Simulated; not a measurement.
# Li3Bi5C2: a trial structure relaxed, part 2 of 3

Where does this trial cell of Li3Bi5C2 go when cell and atoms are let free?

DFT PBE, scalar-relativistic, plane waves, PAW.

**3. Coarse relaxation**

File input.yaml:

```yaml
crystal:
  lattice:
    - [5.79694075, 0.0, 0.0]
    - [-2.89847038, 5.02029795, 0.0]
    - [0.0, 0.0, 7.9810962]
  atoms:
    - { symbol: Li, position: [0.41676744, 0.0, 0.5] }
    - { symbol: Li, position: [0.0, 0.41676744, 0.5] }
    - { symbol: Li, position: [0.58323256, 0.58323256, 0.5] }
    - { symbol: Bi, position: [0.0, 0.0, 0.5] }
    - { symbol: Bi, position: [0.33333333, 0.66666667, 0.25337585] }
    - { symbol: Bi, position: [0.33333333, 0.66666667, 0.74662415] }
    - { symbol: Bi, position: [0.66666667, 0.33333333, 0.74662415] }
    - { symbol: Bi, position: [0.66666667, 0.33333333, 0.25337585] }
    - { symbol: C, position: [0.33333333, 0.66666667, 0.5] }
    - { symbol: C, position: [0.66666667, 0.33333333, 0.5] }
basis:
  ecutwfc: 420
kpoints:
  mp_grid: { grid: [3, 3, 2] }
hamiltonian:
  xc: pbe
scf:
  occupations: { method: gaussian, width: 0.1 }
  lower_state_search: "off"
output:
  forces: true
  stress: true
  eigenvalues: true
relax:
  adjacent_minimum: "off"
  f_tol: 0.04
  max_steps: 70
  cell: { stress_tol: 0.4 }
```

Launch:

```sh
$ dft run input.yaml --threads 1 --pin off --max-ram 2560MiB --backend cpu --events-out ev --progress --plain --runs-dir out
```

Output:

```text
Warning: RAYON_NUM_THREADS=1 ignored (pool sized by the plan → 1); use --threads N
Engine: dft, x86_64-unknown-linux-gnu
Pseudopotentials: kind: paw
Pseudopotential: Li, paw, valence charge 3, recommended cutoff 420 eV (normal), Li.paw
Pseudopotential: Bi, paw, valence charge 15, recommended cutoff 420 eV (normal), Bi.paw
Pseudopotential: C, paw, valence charge 4, recommended cutoff 420 eV (normal), C.paw
Functional definition: PBE
  parameter kappa = 0.804
  parameter beta = 0.06672455060314922
  exchange = pbe_x(kappa = kappa, mu = beta*pi^2/3)
  correlation = pbe_c(beta = beta)
Crystal: 10 atoms, lattice volume = 232.269 Å³
Basis set: ecut = 420 eV, 4551 PW (Γ), exchange–correlation on 80×80×108 points (8 copies of the dense FFT grid, shifted against one another)
Bands: 56, of which v1, the nominal top of the filled ones, is band 46 counted from 1 (45 counted from 0)
Symmetry: 12 space group operations
Space group: P-62m (ITA 189), of the structure as read, at distance tolerance 6.1e-5 Å
k-points: 6 of 18 (time reversal used)
Non-local potential: Li, projectors of the file, l = 0: 3, l = 1: 2, l = 2: 1
Non-local potential: Bi, projectors of the file, l = 0: 2, l = 1: 2, l = 2: 2, l = 3: 2
Non-local potential: C, projectors of the file, l = 0: 2, l = 1: 2, l = 2: 1
PAW form: soft (Blöchl's): semilocal exchange-correlation on the pseudo side does not see the compensation charge
PAW one-centre angular grid: Li, 110 points (default); XC on 64 Gauss nodes
PAW one-centre angular grid: Bi, 590 points (default); XC on 64 Gauss nodes
PAW one-centre angular grid: C, 110 points (default); XC on 64 Gauss nodes
Initial density: superposition of atomic densities (neutral atoms: chi_scale 0, normalization atom), corrected by the library's trained network
Initial wavefunctions: pseudopotential atomic-orbital guess
Functional: x = pbe(κ = 0.804, μ = 0.2195149727645171), c = pbe(β = 0.06672455060314922)
SCF iter   1: F=—  HF=-63086.211186 eV  |F-HF|=—  |Δ(HF+E_count)|=         —  Δρ=9.92e-3  dr2=4.64e-1  ethr=1.77e-3  ⟨swp⟩=9.0  Hψ=1518  notcnv=0  defer=2
preconditioner: auto → LDOS  [metal: Δε(μ)=0.101 eV  Ē_g=18.437 eV  σ=0.100 eV  W_gap=0.43  n_scr=52 (ndim 8)  ℏωp=22.6 eV  f_vac=0.143  D(μ)=9.67/eV (n_scr^D=96)  β→1.0]
SCF iter   2: F=—  HF=-63086.152919 eV  |F-HF|=—  |Δ(HF+E_count)|=   5.83e-2  Δρ=5.48e-3  dr2=1.18e-1  ethr=5.04e-4  ⟨swp⟩=2.0  Hψ=432  notcnv=0  defer=18
SCF iter   3: F=—  HF=-63086.150422 eV  |F-HF|=—  |Δ(HF+E_count)|=   2.50e-3  Δρ=3.74e-3  dr2=4.78e-2  ethr=1.28e-4  ⟨swp⟩=2.0  Hψ=595  notcnv=0  defer=18
SCF iter   4: F=—  HF=-63086.145465 eV  |F-HF|=—  |Δ(HF+E_count)|=   4.96e-3  Δρ=1.64e-3  dr2=1.44e-2  ethr=5.20e-5  ⟨swp⟩=2.0  Hψ=567  notcnv=0  defer=18
SCF iter   5: F=—  HF=-63086.143473 eV  |F-HF|=—  |Δ(HF+E_count)|=   1.99e-3  Δρ=4.59e-4  dr2=1.13e-3  ethr=1.56e-5  ⟨swp⟩=3.0  Hψ=609  notcnv=0  defer=18
SCF iter   6: F=—  HF=-63086.143436 eV  |F-HF|=—  |Δ(HF+E_count)|=   3.77e-5  Δρ=1.57e-4  dr2=1.81e-4  ethr=1.23e-6  ⟨swp⟩=2.3  Hψ=459  notcnv=0  defer=18
SCF iter   7: F=—  HF=-63086.143412 eV  |F-HF|=—  |Δ(HF+E_count)|=   2.37e-5  Δρ=4.50e-5  dr2=6.32e-6  ethr=1.97e-7  ⟨swp⟩=2.0  Hψ=559  notcnv=0  defer=18
SCF iter   8: F=—  HF=-63086.143532 eV  |F-HF|=—  |Δ(HF+E_count)|=   1.20e-4  Δρ=1.28e-5  dr2=4.60e-7  ethr=6.87e-9  ⟨swp⟩=2.3  Hψ=600  notcnv=0  defer=16
SCF iter   9: F=-63086.143532 eV  HF=-63086.143532 eV  |F-HF|=1.24e-8  |Δ(HF+E_count)|=   3.61e-7  Δρ=5.32e-6  dr2=4.80e-8  ethr=1.09e-10  ⟨swp⟩=12.3  Hψ=1617  notcnv=0
SCF 1 converged in 9 iterations: F = -63086.143532 eV  dr2 = 4.80e-8
relax step   1: F+E_penalty+E_count = -63086.14353189 eV  Δ(F+E_penalty+E_count) = +0.000e0 eV  max|allowed force component| = 5.481e0 eV/Å  Δτ_max = 0.0000 Å  P = +21.632 GPa  Ω = 232.269 Å³  (9 SCF iters, dr2 threshold 1.00e-7 eV, accepted)
Crystal: 10 atoms, lattice volume = 262.513 Å³
Basis set: ecut = 420 eV, 5133 PW (Γ), exchange–correlation on 80×80×108 points (8 copies of the dense FFT grid, shifted against one another)
Initial density: handed on by an earlier stage of this run
Initial wavefunctions: those handed on with the density
SCF iter   1: F=—  HF=-63091.023424 eV  |F-HF|=—  |Δ(HF+E_count)|=         —  Δρ=3.30e-2  dr2=7.54e0  ethr=3.10e-3  ⟨swp⟩=9.0  Hψ=1543  notcnv=0
preconditioner: auto → LDOS  [metal: Δε(μ)=0.025 eV  Ē_g=7.656 eV  σ=0.100 eV  W_gap=0.14  n_scr=52 (ndim 8)  ℏωp=13.8 eV  f_vac=0.149  D(μ)=6.66/eV (n_scr^D=40)  β→1.0]
SCF iter   2: F=—  HF=-63090.110913 eV  |F-HF|=—  |Δ(HF+E_count)|=   9.13e-1  Δρ=1.26e-2  dr2=7.58e-1  ethr=3.10e-3  ⟨swp⟩=2.0  Hψ=466  notcnv=0  defer=19
SCF iter   3: F=—  HF=-63090.060945 eV  |F-HF|=—  |Δ(HF+E_count)|=   5.00e-2  Δρ=4.50e-3  dr2=1.61e-1  ethr=8.24e-4  ⟨swp⟩=2.0  Hψ=397  notcnv=0  defer=19
SCF iter   4: F=—  HF=-63090.046974 eV  |F-HF|=—  |Δ(HF+E_count)|=   1.40e-2  Δρ=2.42e-3  dr2=1.83e-2  ethr=1.75e-4  ⟨swp⟩=2.0  Hψ=629  notcnv=0  defer=19
SCF iter   5: F=—  HF=-63090.042877 eV  |F-HF|=—  |Δ(HF+E_count)|=   4.10e-3  Δρ=4.26e-4  dr2=1.84e-3  ethr=1.99e-5  ⟨swp⟩=2.0  Hψ=592  notcnv=0  defer=19
SCF iter   6: F=—  HF=-63090.043363 eV  |F-HF|=—  |Δ(HF+E_count)|=   4.86e-4  Δρ=1.75e-4  dr2=1.49e-4  ethr=2.00e-6  ⟨swp⟩=2.0  Hψ=394  notcnv=0  defer=19
SCF iter   7: F=—  HF=-63090.043579 eV  |F-HF|=—  |Δ(HF+E_count)|=   2.16e-4  Δρ=6.58e-5  dr2=1.73e-5  ethr=1.62e-7  ⟨swp⟩=2.0  Hψ=583  notcnv=0  defer=19
SCF iter   8: F=-63090.043580 eV  HF=-63090.043580 eV  |F-HF|=1.02e-7  |Δ(HF+E_count)|=   8.79e-7  Δρ=1.10e-5  dr2=5.63e-7  ethr=1.09e-9  ⟨swp⟩=12.3  Hψ=1847  notcnv=0
SCF 2 converged in 8 iterations: F = -63090.043580 eV  dr2 = 5.63e-7
relax step   2: F+E_penalty+E_count = -63090.04357987 eV  Δ(F+E_penalty+E_count) = -3.900e0 eV  max|allowed force component| = 1.046e0 eV/Å  Δτ_max = 0.1279 Å  P = +6.531 GPa  Ω = 262.513 Å³  energy of the carried Pulay correction = -1.255e-2 eV  (8 SCF iters, dr2 threshold 1.00e-6 eV, accepted)
Crystal: 10 atoms, lattice volume = 295.790 Å³
Basis set: ecut = 420 eV, 5825 PW (Γ), exchange–correlation on 80×80×108 points (8 copies of the dense FFT grid, shifted against one another)
SCF iter   1: F=—  HF=-63091.146921 eV  |F-HF|=—  |Δ(HF+E_count)|=         —  Δρ=1.88e-2  dr2=3.63e0  ethr=3.10e-3  ⟨swp⟩=9.5  Hψ=1569  notcnv=0
preconditioner: auto → LDOS  [metal: Δε(μ)=0.033 eV  Ē_g=7.367 eV  σ=0.100 eV  W_gap=0.18  n_scr=54 (ndim 8)  ℏωp=13.0 eV  f_vac=0.177  D(μ)=8.84/eV (n_scr^D=60)  β→1.0]
SCF iter   2: F=—  HF=-63090.757776 eV  |F-HF|=—  |Δ(HF+E_count)|=   3.89e-1  Δρ=6.98e-3  dr2=2.86e-1  ethr=3.10e-3  ⟨swp⟩=2.2  Hψ=453  notcnv=0  defer=12
SCF iter   3: F=—  HF=-63090.742890 eV  |F-HF|=—  |Δ(HF+E_count)|=   1.49e-2  Δρ=3.68e-3  dr2=1.36e-1  ethr=3.10e-4  ⟨swp⟩=2.0  Hψ=626  notcnv=0  defer=13
SCF iter   4: F=—  HF=-63090.725146 eV  |F-HF|=—  |Δ(HF+E_count)|=   1.77e-2  Δρ=1.23e-3  dr2=5.86e-3  ethr=1.47e-4  ⟨swp⟩=2.0  Hψ=624  notcnv=0  defer=13
SCF iter   5: F=—  HF=-63090.724831 eV  |F-HF|=—  |Δ(HF+E_count)|=   3.15e-4  Δρ=2.59e-4  dr2=4.66e-4  ethr=6.37e-6  ⟨swp⟩=2.0  Hψ=571  notcnv=0  defer=13
SCF iter   6: F=—  HF=-63090.725404 eV  |F-HF|=—  |Δ(HF+E_count)|=   5.73e-4  Δρ=1.20e-4  dr2=1.03e-4  ethr=5.07e-7  ⟨swp⟩=2.7  Hψ=607  notcnv=0  defer=13
SCF iter   7: F=—  HF=-63090.725417 eV  |F-HF|=—  |Δ(HF+E_count)|=   1.34e-5  Δρ=5.21e-5  dr2=1.45e-5  ethr=1.12e-7  ⟨swp⟩=3.0  Hψ=621  notcnv=0  defer=13
SCF iter   8: F=-63090.725419 eV  HF=-63090.725419 eV  |F-HF|=2.55e-7  |Δ(HF+E_count)|=   1.47e-6  Δρ=1.06e-5  dr2=5.41e-7  ethr=1.09e-9  ⟨swp⟩=10.8  Hψ=1863  notcnv=0
the search or the solves at the SCF's close seem to have found levels that the self-consistency loop had missed (the run counts 1). By its estimate they hold under 1e-12 electrons; where the run keeps them, the occupations were computed again with them
SCF 3 converged in 8 iterations: F = -63090.725419 eV  dr2 = 5.41e-7
relax step   3: F+E_penalty+E_count = -63090.72541863 eV  Δ(F+E_penalty+E_count) = -6.818e-1 eV  max|allowed force component| = 2.759e-1 eV/Å  Δτ_max = 0.0647 Å  P = +1.967 GPa  Ω = 295.790 Å³  energy of the carried Pulay correction = -2.470e-2 eV  (8 SCF iters, dr2 threshold 1.00e-6 eV, accepted)
[... from here on, the SCF cycles and remarks between the steps are left out ...]
relax step   4: F+E_penalty+E_count = -63090.88240738 eV  Δ(F+E_penalty+E_count) = -1.570e-1 eV  max|allowed force component| = 1.101e-1 eV/Å  Δτ_max = 0.0118 Å  P = +0.215 GPa  Ω = 312.394 Å³  energy of the carried Pulay correction = -3.022e-2 eV  (8 SCF iters, dr2 threshold 1.00e-6 eV, accepted)
relax step   5: F+E_penalty+E_count = -63090.91905713 eV  Δ(F+E_penalty+E_count) = -3.665e-2 eV  max|allowed force component| = 1.144e-1 eV/Å  Δτ_max = 0.0649 Å  P = +0.114 GPa  Ω = 316.357 Å³  energy of the carried Pulay correction = -3.149e-2 eV  (10 SCF iters, dr2 threshold 7.58e-7 eV, accepted)
relax step   6: F+E_penalty+E_count = -63090.90958192 eV  Δ(F+E_penalty+E_count) = +9.475e-3 eV  max|allowed force component| = 1.913e-1 eV/Å  Δτ_max = 0.1934 Å  P = +0.146 GPa  Ω = 319.289 Å³  energy of the carried Pulay correction = -3.242e-2 eV  (11 SCF iters, dr2 threshold 8.18e-7 eV, rejected (line search))
relax step   7: F+E_penalty+E_count = -63090.94814041 eV  Δ(F+E_penalty+E_count) = -2.908e-2 eV  max|allowed force component| = 8.815e-2 eV/Å  Δτ_max = 0.0943 Å  P = -0.072 GPa  Ω = 315.738 Å³  energy of the carried Pulay correction = -3.129e-2 eV  (12 SCF iters, accepted)
relax step   8: F+E_penalty+E_count = -63090.94759011 eV  Δ(F+E_penalty+E_count) = +5.503e-4 eV  max|allowed force component| = 6.393e-2 eV/Å  Δτ_max = 0.0456 Å  P = +0.103 GPa  Ω = 316.236 Å³  energy of the carried Pulay correction = -3.145e-2 eV  (9 SCF iters, dr2 threshold 6.15e-7 eV, rejected (line search))
relax step   9: F+E_penalty+E_count = -63090.95294797 eV  Δ(F+E_penalty+E_count) = -4.808e-3 eV  max|allowed force component| = 7.285e-3 eV/Å  Δτ_max = 0.0110 Å  P = -0.016 GPa  Ω = 316.346 Å³  energy of the carried Pulay correction = -3.149e-2 eV  (11 SCF iters, accepted)
relax step  10: F+E_penalty+E_count = -63091.12400547 eV  Δ(F+E_penalty+E_count) = -1.711e-1 eV  max|allowed force component| = 1.780e-2 eV/Å  Δτ_max = 0.0000 Å  P = +0.741 GPa  Ω = 316.346 Å³  stress off target by 1.04e0 GPa  SCF on the basis re-selected at this cell (its energy is not comparable with the rows above)  (8 SCF iters)
relax step  11: F+E_penalty+E_count = -63091.15890799 eV  Δ(F+E_penalty+E_count) = -3.490e-2 eV  max|allowed force component| = 1.898e-2 eV/Å  Δτ_max = 0.0323 Å  P = +0.462 GPa  Ω = 326.701 Å³  energy of the carried Pulay correction = -3.583e-3 eV  (9 SCF iters, dr2 threshold 1.00e-6 eV, accepted)
relax step  12: F+E_penalty+E_count = -63091.18891142 eV  Δ(F+E_penalty+E_count) = -3.000e-2 eV  max|allowed force component| = 3.047e-2 eV/Å  Δτ_max = 0.0214 Å  P = +0.174 GPa  Ω = 336.413 Å³  energy of the carried Pulay correction = -7.534e-3 eV  (9 SCF iters, dr2 threshold 1.00e-6 eV, accepted)
Basis set: ecut = 420 eV, 6555 PW (Γ), exchange–correlation on 96×96×120 points (8 copies of the dense FFT grid, shifted against one another)
iter 1 solved again at ethr=1.53e-7 eV; its pass at ethr=3.10e-3 eV (dr2=1.41e-4 eV) is discarded
SCF iter   1: F=—  HF=-63091.184668 eV  |F-HF|=—  |Δ(HF+E_count)|=         —  Δρ=2.98e-4  dr2=4.96e-5  ethr=1.53e-7  ⟨swp⟩=4.0  Hψ=2332  notcnv=0
preconditioner: auto → LDOS  [metal: Δε(μ)=0.029 eV  Ē_g=7.291 eV  σ=0.100 eV  W_gap=0.16  n_scr=58 (ndim 8)  ℏωp=12.1 eV  f_vac=0.178  D(μ)=12.20/eV (n_scr^D=96)  β→1.0]
SCF iter   2: F=—  HF=-63091.196067 eV  |F-HF|=—  |Δ(HF+E_count)|=   1.14e-2  Δρ=2.82e-5  dr2=1.23e-5  ethr=5.39e-8  ⟨swp⟩=3.7  Hψ=557  notcnv=0
SCF iter   3: F=—  HF=-63091.196079 eV  |F-HF|=—  |Δ(HF+E_count)|=   1.22e-5  Δρ=1.54e-5  dr2=2.14e-6  ethr=1.33e-8  ⟨swp⟩=2.3  Hψ=413  notcnv=0
SCF iter   4: F=—  HF=-63091.195974 eV  |F-HF|=—  |Δ(HF+E_count)|=   1.06e-4  Δρ=1.33e-5  dr2=8.68e-7  ethr=2.33e-9  ⟨swp⟩=2.7  Hψ=602  notcnv=0
SCF iter   5: F=—  HF=-63091.195973 eV  |F-HF|=—  |Δ(HF+E_count)|=   4.59e-7  Δρ=2.73e-6  dr2=3.63e-8  ethr=9.43e-10  ⟨swp⟩=2.0  Hψ=591  notcnv=0
SCF iter   6: F=—  HF=-63091.195973 eV  |F-HF|=—  |Δ(HF+E_count)|=   3.29e-7  Δρ=1.54e-6  dr2=1.54e-8  ethr=6.96e-12  ⟨swp⟩=8.8  Hψ=1473  notcnv=0
SCF iter   7: F=-63091.195973 eV  HF=-63091.195973 eV  |F-HF|=3.43e-8  |Δ(HF+E_count)|=   2.48e-8  Δρ=6.95e-7  dr2=1.45e-9  ethr=6.96e-12  ⟨swp⟩=3.0  Hψ=1311  notcnv=0
SCF 13 converged in 7 iterations: F = -63091.195973 eV  dr2 = 1.45e-9
relax step  13: F+E_penalty+E_count = -63091.19597343 eV  Δ(F+E_penalty+E_count) = -7.062e-3 eV  max|allowed force component| = 3.062e-2 eV/Å  Δτ_max = 0.0000 Å  P = +0.166 GPa  Ω = 336.413 Å³  stress off target by 2.86e-1 GPa  SCF on the basis re-selected at this cell (its energy is not comparable with the rows above)  (7 SCF iters)
basis re-selected at this cell: Δ(F+E_penalty+E_count) = -7.062e-3 eV, ΔP = -0.008 GPa vs the last step (what re-selecting the basis moved, of the pressure what is left beyond the Pulay correction that the steps carried, after the strain that the cell walked since its last selection, with what the two solves' SCF thresholds leave and, on support functions, any second-order correction that the steps lacked; it is no measure of the basis error at this ecutwfc). The dense FFT grid was sized anew with the basis: this SCF ran on 48×48×60 points, the steps before it on 45×45×60, so part of this shift can come from that change (see relax.cell in the input reference). This SCF's stress stands 2.86e-1 GPa from its target on what of the cell is left free (relax.cell.stress_tol is 4.00e-1 GPa) and its largest allowed force component is 3.06e-2 eV/Å (relax.f_tol is 4.00e-2 eV/Å): within both
SCF converged after 7 iterations
Free energy (F): -63091.195973 eV
Harris-Foulkes:  -63091.195973 eV  (|F-HF|=3.43e-8)
Internal energy: -63091.135227 eV  (E = F + TS)
E sigma→0 (E₀):  -63091.165600 eV
Entropy (-TS):   -0.060747 eV (-6.075 meV/atom)
Fermi energy:    4.586917 eV
--- Per-component energies (eV) ---
  E_band       = -1186.462225
  E_kinetic    = 1745.198103
  E_local      = -11508.333118  (includes V_loc(G=0)·N_el)
  E_nonlocal   = 2753.999201
  E_hartree    = 4087.600042
  E_xc         = -875.735014
  E_vxc        = -869.805944  (∫ρ·V_xc dr)
  E_paw        = -53578.297726  (= ΣΔE_a)
  E_vpaw       = -1482.717431  (= ΣTr[D̂ρ^β])
  E_aug_tail   = -0.002151  (compensation charges beyond the density's cutoff)
  E_ewald      = -5715.564564
  E_smearing   = -0.060747  (= −TS)
  E_closure    = 0.000000  (closes the sum)
  Σ components = -63091.195973   (vs F -63091.195973, Δ=0.00e0)
--- Forces (eV/Å), atoms counted from 1 ---
  atom   1  Li     0.00395815     0.00000000     0.00000000
  atom   2  Li    -0.00197907     0.00342786     0.00000000
  atom   3  Li    -0.00197907    -0.00342786     0.00000000
  atom   4  Bi    -0.00000000    -0.00000000     0.00000000
  atom   5  Bi    -0.00000000     0.00000000     0.03061611
  atom   6  Bi    -0.00000000     0.00000000    -0.03061611
  atom   7  Bi     0.00000000     0.00000000    -0.03061611
  atom   8  Bi     0.00000000     0.00000000     0.03061611
  atom   9  C      0.00000000     0.00000000     0.00000000
  atom  10  C     -0.00000000    -0.00000000     0.00000000
  max |Σ_I F_I| component: 4.05e-18 eV/Å
--- Stress (GPa, compression-positive) ---
        0.285950       0.000000      -0.000000
        0.000000       0.285950      -0.000000
       -0.000000      -0.000000      -0.074106
  P = ⅓ Tr σ = 0.1659 GPa (1.659 kbar)
--- Band table (eV; the first three rows and the last of 6) ---
  k-point 0: bands = ["-40.8129", "-40.8109", "-40.8109", "-18.6063", "-18.5933", "-18.5619", "-18.5472", "-18.4843", "-18.4843", "-18.4836", "-18.4836", "-18.4713", "-18.4713", "-18.4690", "-18.4690", "-18.4642", "-18.4642", "-18.4582", "-18.4582", "-18.4542", "-18.4542", "-18.4472", "-18.4472", "-17.4397", "-17.3705", "-17.3705", "-17.2130", "-17.2130", "-8.4079", "-7.9822", "-6.9174", "-6.1896", "-5.0592", "-3.5402", "-3.0239", "0.9868", "0.9868", "1.5076", "1.7102", "1.7102", "2.0410", "2.7581", "2.7581", "4.2810", "4.5954", "4.5954", "4.7273", "4.7273", "4.8264", "4.8264", "5.2184", "6.0864", "6.0864", "6.7459", "7.7872", "9.8455"]
  k-point 1: bands = ["-40.8129", "-40.8109", "-40.8109", "-18.5919", "-18.5786", "-18.5764", "-18.5620", "-18.4840", "-18.4840", "-18.4839", "-18.4839", "-18.4700", "-18.4700", "-18.4697", "-18.4697", "-18.4610", "-18.4610", "-18.4580", "-18.4580", "-18.4548", "-18.4548", "-18.4507", "-18.4507", "-17.4397", "-17.3705", "-17.3705", "-17.2130", "-17.2130", "-8.3619", "-7.9526", "-7.0679", "-6.3207", "-5.0564", "-3.1055", "-2.6276", "0.4621", "1.0648", "1.0648", "1.1651", "1.7576", "1.7576", "2.4535", "2.4535", "4.2328", "4.5003", "4.5003", "4.6343", "4.6343", "5.1241", "5.1241", "6.6088", "6.6088", "7.6102", "7.9347", "9.0269", "9.2685"]
  k-point 2: bands = ["-40.8125", "-40.8113", "-40.8109", "-18.6039", "-18.5964", "-18.5593", "-18.5510", "-18.4884", "-18.4877", "-18.4843", "-18.4831", "-18.4701", "-18.4681", "-18.4676", "-18.4657", "-18.4648", "-18.4636", "-18.4585", "-18.4570", "-18.4549", "-18.4532", "-18.4482", "-18.4466", "-17.4397", "-17.3705", "-17.3705", "-17.2130", "-17.2130", "-8.3145", "-8.0718", "-6.7772", "-6.3599", "-5.1075", "-3.4553", "-3.1609", "0.7478", "1.1601", "1.6069", "1.8977", "2.0000", "2.1210", "2.5422", "2.7817", "4.1170", "4.1381", "4.3869", "4.6234", "4.7997", "5.3844", "5.4558", "5.5113", "5.9399", "6.3553", "6.5264", "9.0398", "9.0406"]
  k-point 5: bands = ["-40.8119", "-40.8119", "-40.8109", "-18.5859", "-18.5859", "-18.5699", "-18.5699", "-18.4919", "-18.4917", "-18.4760", "-18.4760", "-18.4759", "-18.4759", "-18.4629", "-18.4625", "-18.4617", "-18.4595", "-18.4582", "-18.4582", "-18.4545", "-18.4545", "-18.4526", "-18.4491", "-17.4397", "-17.3705", "-17.3705", "-17.2130", "-17.2130", "-8.1534", "-8.1534", "-6.7180", "-6.7180", "-5.1354", "-2.9024", "-2.9024", "0.7822", "0.7822", "1.0678", "1.4554", "1.4554", "1.8097", "2.3303", "3.4931", "3.4931", "4.4976", "4.4976", "4.7761", "4.8002", "5.6662", "5.8025", "5.8025", "7.3678", "8.2035", "8.4156", "8.4156", "8.4217"]
--- Relaxed structure (11 steps of the walk, 9 accepted, 2 SCFs on fresh bases) ---
  F+E_penalty+E_count = -63091.19597343 eV   max|allowed force component| = 3.062e-2 eV/Å   (the final SCF, on the basis selected at the relaxed cell)
  cell:  # Å, volume = 336.4126 Å³
    - [6.8441492180971055, 3.408238650549738e-9, 0.0]
    - [-3.4220746120001735, 5.927207088459376, 0.0]
    - [0.0, 0.0, 8.292827843434493]
  atoms:
    - { symbol: Li, position: [0.4005301432091205, 1.5384323533952372e-18, 0.5] }
    - { symbol: Li, position: [-8.326672684688674e-17, 0.40053014320912056, 0.5] }
    - { symbol: Li, position: [0.5994698567908794, 0.5994698567908795, 0.5] }
    - { symbol: Bi, position: [-5.858484772920691e-19, -3.455419332070648e-20, 0.5] }
    - { symbol: Bi, position: [0.3333333333333333, 0.6666666666666667, 0.2440627297233814] }
    - { symbol: Bi, position: [0.3333333333333333, 0.6666666666666667, 0.7559372702766188] }
    - { symbol: Bi, position: [0.6666666666666666, 0.3333333333333334, 0.7559372702766188] }
    - { symbol: Bi, position: [0.6666666666666666, 0.3333333333333334, 0.2440627297233814] }
    - { symbol: C, position: [0.3333333333333333, 0.6666666666666667, 0.5] }
    - { symbol: C, position: [0.6666666666666666, 0.3333333333333334, 0.5] }
```

Run time: 1.8 min. Hardware: 1 thread of Intel Xeon Platinum 8375C at 2.90GHz (Ice Lake), shared host; peak memory 0.55 GiB.

Step by step:

| step | energy from step 1 (eV/cell) | largest force component (eV/Å) | pressure (GPa) | volume (Å³) |
| --- | --- | --- | --- | --- |
| 1 | 0.0000 | 5.4806 | 21.63 | 232.27 |
| 2 | -3.9000 | 1.0459 | 6.53 | 262.51 |
| 3 | -4.5819 | 0.2759 | 1.97 | 295.79 |
| 4 | -4.7389 | 0.1101 | 0.21 | 312.39 |
| 5 | -4.7755 | 0.1144 | 0.11 | 316.36 |
| 6 | -4.7660 | 0.1913 | 0.15 | 319.29 |
| 7 | -4.8046 | 0.0881 | -0.07 | 315.74 |
| 8 | -4.8041 | 0.0639 | 0.10 | 316.24 |
| 9 | -4.8094 | 0.0073 | -0.02 | 316.35 |
| 10 | -4.9805 | 0.0178 | 0.74 | 316.35 |
| 11 | -5.0154 | 0.0190 | 0.46 | 326.70 |
| 12 | -5.0454 | 0.0305 | 0.17 | 336.41 |
| 13 | -5.0524 | 0.0306 | 0.17 | 336.41 |

Step 1 is the start. Steps 10, 13 each repeat the geometry before them on a plane-wave basis chosen anew, so the energy can jump there without any move. Steps 6, 8 were tried and not accepted.

|  | before | after | change |
| --- | --- | --- | --- |
| a (Å) | 5.797 | 6.844 | +18.1 % |
| b (Å) | 5.797 | 6.844 | +18.1 % |
| c (Å) | 7.981 | 8.293 | +3.9 % |
| volume (Å³/atom) | 23.23 | 33.64 | +44.8 % |
| shortest distance (Å) | 1.742 | 2.090 | +20.0 % |
| space group (0.01 Å) | P-62m | P-62m | same |

Forces and stress were held to the start's 12 operations: a distortion of lower symmetry was not tested.

(Part 2 of 3 ends here.)
